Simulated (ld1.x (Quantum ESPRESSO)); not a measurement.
**Lu: generating and testing a TM potential**

Do these settings give a usable potential? It is generated, then checked for transferability, scattering, ghosts and hardness.

Program: ld1.x (Quantum ESPRESSO) 7.5. Reference atom: PBE, scalar-relativistic, spherical and spin-unpolarised. All values are calculated.

15 further runs of the same task are left out: 8 that didn't finish, 7 set aside as unsound or not needed.

### Step 1. Settings

Typed settings, in words:

```
element                        : lutetium (Lu, Z = 71)
type                           : norm-conserving Troullier–Martins (Kleinman–Bylander form)
frozen core                    : [Kr] 4d10
valence charge                 : 25
reference configuration        : 4f14 5s2 5p6 5d1 6s1.5 6p0.5
partial waves                  : 5p (bound): rc 2.15 bohr; 5d (bound): rc 3.15 bohr; 4f (bound): rc 1.25 bohr; 5s (bound): rc 1.15 bohr
occupied shells without a wave : 6p, 6s
local potential                : the s channel
core correction                : not asked for
```

### Step 2. Generating the potential

Input file Lu.in:

```
 &input
   title='Lu', zed=71., rel=1, dft='PBE', iswitch=3,
   config='[Xe] 4f14 5d1 6s1.5 6p0.5',
   nld=4, rlderiv=3.40, eminld=-7.0, emaxld=5.0, deld=0.02
 /
 &inputp
   pseudotype=2, tm=.true., lloc=0,
   nlcc=.false.,
   file_pseudopw='Lu.UPF', file_wfcaegen='ae.wfc', file_wfcncgen='nc.wfc', file_beta='beta', file_chi='chi'
 /
4
5P  2  1   6.00   0.00  2.15  2.15  0.0
5D  3  2   1.00   0.00  3.15  3.15  0.0
4F  4  3  14.00   0.00  1.25  1.25  0.0
5S  1  0   2.00   0.00  1.15  1.15  0.0
 &test
   configts(1)='4f14 5s2 5p6 5d1 6s1.5 6p0.5'
 /
```

On the command line:

```console
$ ld1.x < Lu.in > Lu.out
```

What the program wrote to Lu.out (without the banner and most projector matrices):

```text
     Program LD1 v.7.5
     --------------------------- All-electron run ----------------------------

     Lu
     scalar relativistic calculation

     atomic number is 71.00
     dft =PBE   lsd =0 sic =0 latt =0  beta=0.20 tr2=1.0E-14
     Exchange-correlation= PBE
                           (   1   4   3   4   0   0   0)
     mesh =1271 r(mesh) = 100.71756 a.u. xmin = -7.00 dx = 0.01250
     1 Ry =  13.60569312 eV, c = 137.03599908

     n l     nl                  e(Ry)          e(Ha)          e(eV)
     1 0     1S 1( 2.00)     -4648.5910     -2324.2955    -63247.3023
     2 0     2S 1( 2.00)      -791.3388      -395.6694    -10766.7123
     2 1     2P 1( 6.00)      -696.1091      -348.0545     -9471.0466
     3 0     3S 1( 2.00)      -179.3777       -89.6888     -2440.5577
     3 1     3P 1( 6.00)      -150.8057       -75.4028     -2051.8156
     4 0     4S 1( 2.00)       -35.7530       -17.8765      -486.4449
     4 1     4P 1( 6.00)       -26.3799       -13.1899      -358.9166
     3 2     3D 1(10.00)      -116.5297       -58.2649     -1585.4677
     5 0     5S 1( 2.00)        -4.5426        -2.2713       -61.8051
     5 1     5P 1( 6.00)        -2.3816        -1.1908       -32.4035
     4 2     4D 1(10.00)       -14.1598        -7.0799      -192.6535
     4 3     4F 1(14.00)        -0.7616        -0.3808       -10.3626
     5 2     5D 1( 1.00)        -0.1698        -0.0849        -2.3104
     6 0     6S 1( 1.50)        -0.3748        -0.1874        -5.0998
     6 1     6P 1( 0.50)        -0.1233        -0.0617        -1.6779

     final scf error:  5.9E-15 reached in  33 iterations

     Etot =  -29126.573943 Ry,  -14563.286971 Ha, -396287.226789 eV

     Ekin =   31830.832549 Ry,   15915.416274 Ha,  433080.539504 eV
     Encl =  -71777.033465 Ry,  -35888.516733 Ha, -976576.290610 eV
     Eh   =   11419.869363 Ry,    5709.934682 Ha,  155375.238062 eV
     Exc  =    -600.242389 Ry,    -300.121195 Ha,   -8166.713745 eV

     normalization and overlap integrals

     s(1S/1S) =  1.000000  <r> =   0.0193  <r2> =    0.0005  r(max) =   0.0121
     s(2S/2S) =  1.000000  <r> =   0.0818  <r2> =    0.0079  r(max) =   0.0689
     s(2P/2P) =  1.000000  <r> =   0.0729  <r2> =    0.0065  r(max) =   0.0564
     s(3S/3S) =  1.000000  <r> =   0.2126  <r2> =    0.0517  r(max) =   0.1969
     s(3P/3P) =  1.000000  <r> =   0.2123  <r2> =    0.0523  r(max) =   0.1920
     s(4S/4S) =  1.000000  <r> =   0.4779  <r2> =    0.2579  r(max) =   0.4437
     s(4P/4P) =  1.000000  <r> =   0.5078  <r2> =    0.2935  r(max) =   0.4664
     s(3D/3D) =  1.000000  <r> =   0.1925  <r2> =    0.0434  r(max) =   0.1572
     s(5S/5S) =  1.000000  <r> =   1.1711  <r2> =    1.5451  r(max) =   1.0380
     s(5P/5P) =  1.000000  <r> =   1.3936  <r2> =    2.2142  r(max) =   1.1910
     s(4D/4D) =  1.000000  <r> =   0.5475  <r2> =    0.3481  r(max) =   0.4782
     s(4F/4F) =  1.000000  <r> =   0.7243  <r2> =    0.6998  r(max) =   0.4664
     s(5D/5D) =  1.000000  <r> =   2.8201  <r2> =   10.1257  r(max) =   1.8218
     s(6S/6S) =  1.000000  <r> =   3.6030  <r2> =   14.8028  r(max) =   3.0414
     s(6P/6P) =  1.000000  <r> =   5.2542  <r2> =   32.0538  r(max) =   4.2094

     ------------------------ End of All-electron run ------------------------

     --------------------- Generating NC pseudopotential ---------------------

      Generating local pot.: lloc=0, matching radius rcloc =   1.1500

      Wfc   5P  rcut= 2.143  Using Troullier-Martins method

      Wfc   5D  rcut= 3.118  Using Troullier-Martins method

      Wfc   4F  rcut= 1.237  Using Troullier-Martins method

     ------------------- End of pseudopotential generation -------------------

     [... the all-electron block is printed once more ...]


     Computing logarithmic derivative in   3.38241
     Computing logarithmic derivative in   3.38241
     Computing the partial wave expansion
       no projector for channel:   0
     R is outside the sphere for l=    1 j= 0.00
     R is outside the sphere for l=    2 j= 0.00
     R is outside the sphere for l=    3 j= 0.00

     ---------------------- Testing the pseudopotential ----------------------

     Lu
     scalar relativistic calculation

     atomic number is 71.00   valence charge is 25.00
     dft =PBE   lsd =0 sic =0 latt =0  beta=0.20 tr2=1.0E-14
     mesh =1271 r(mesh) = 100.71756 xmin = -7.00 dx = 0.01250

     n l     nl             e AE (Ry)        e PS (Ry)    De AE-PS (Ry)
     4 3     4F   1(14.00)       -0.76163       -0.76163        0.00000
     1 0     5S   1( 2.00)       -4.54259       -4.54266        0.00008
     2 1     5P   1( 6.00)       -2.38161       -2.38162        0.00000
     3 2     5D   1( 1.00)       -0.16981       -0.16981        0.00000
     2 0     6S   1( 1.50)       -0.37483       -0.37808        0.00325
     3 1     6P   1( 0.50)       -0.12333       -0.12501        0.00168

     eps = 8.3E-15  iter = 26

     Etot =  -29126.573943 Ry,  -14563.286971 Ha, -396287.226789 eV
     Etotps =  -526.356747 Ry,    -263.178373 Ha,   -7161.448370 eV

     Ekin =     561.927330 Ry,     280.963665 Ha,    7645.410806 eV
     Encl =   -1022.088288 Ry,    -511.044144 Ha,  -13906.219586 eV
     Ehrt =     505.559862 Ry,     252.779931 Ha,    6878.492332 eV
     Ecxc =     -46.214471 Ry,     -23.107236 Ha,    -628.779915 eV
     Epseu=    -525.541179 Ry,    -262.770590 Ha,   -7150.352006 eV

     ---------------------- End of pseudopotential test ----------------------
```

Run time: 6.2 s. Hardware: 1 thread, shared host. This counts the later configuration tests of the new file too.

Partial waves on a coarse radial grid (AE all-electron, PS pseudo):

| r (bohr) | 5p AE | 5p PS |
| --- | --- | --- |
| 0.158 | 0.3273 | 0.0406 |
| 0.315 | -0.3428 | 0.1542 |
| 0.473 | -0.4077 | 0.3217 |
| 0.630 | 0.0690 | 0.5115 |
| 0.788 | 0.5401 | 0.6923 |
| 0.945 | 0.8324 | 0.8319 |
| 1.102 | 0.9589 | 0.9125 |
| 1.260 | 0.9692 | 0.9285 |
| 1.418 | 0.9099 | 0.8877 |
| 1.575 | 0.8163 | 0.8080 |
| 1.732 | 0.7106 | 0.7086 |
| 1.890 | 0.6049 | 0.6047 |
| 2.047 | 0.5076 | 0.5076 |
| 2.205 | 0.4207 | 0.4207 |
| 2.362 | 0.3462 | 0.3462 |
| 2.520 | 0.2826 | 0.2826 |
| 2.678 | 0.2296 | 0.2296 |
| 2.835 | 0.1861 | 0.1861 |
| 2.992 | 0.1503 | 0.1503 |
| 3.150 | 0.1210 | 0.1210 |
| 3.308 | 0.0972 | 0.0972 |
| 3.465 | 0.0780 | 0.0780 |
| 3.622 | 0.0624 | 0.0624 |
| 3.780 | 0.0499 | 0.0499 |
| 3.938 | 0.0398 | 0.0398 |
| 4.095 | 0.0317 | 0.0317 |

(Continued in part 2 of 2.)
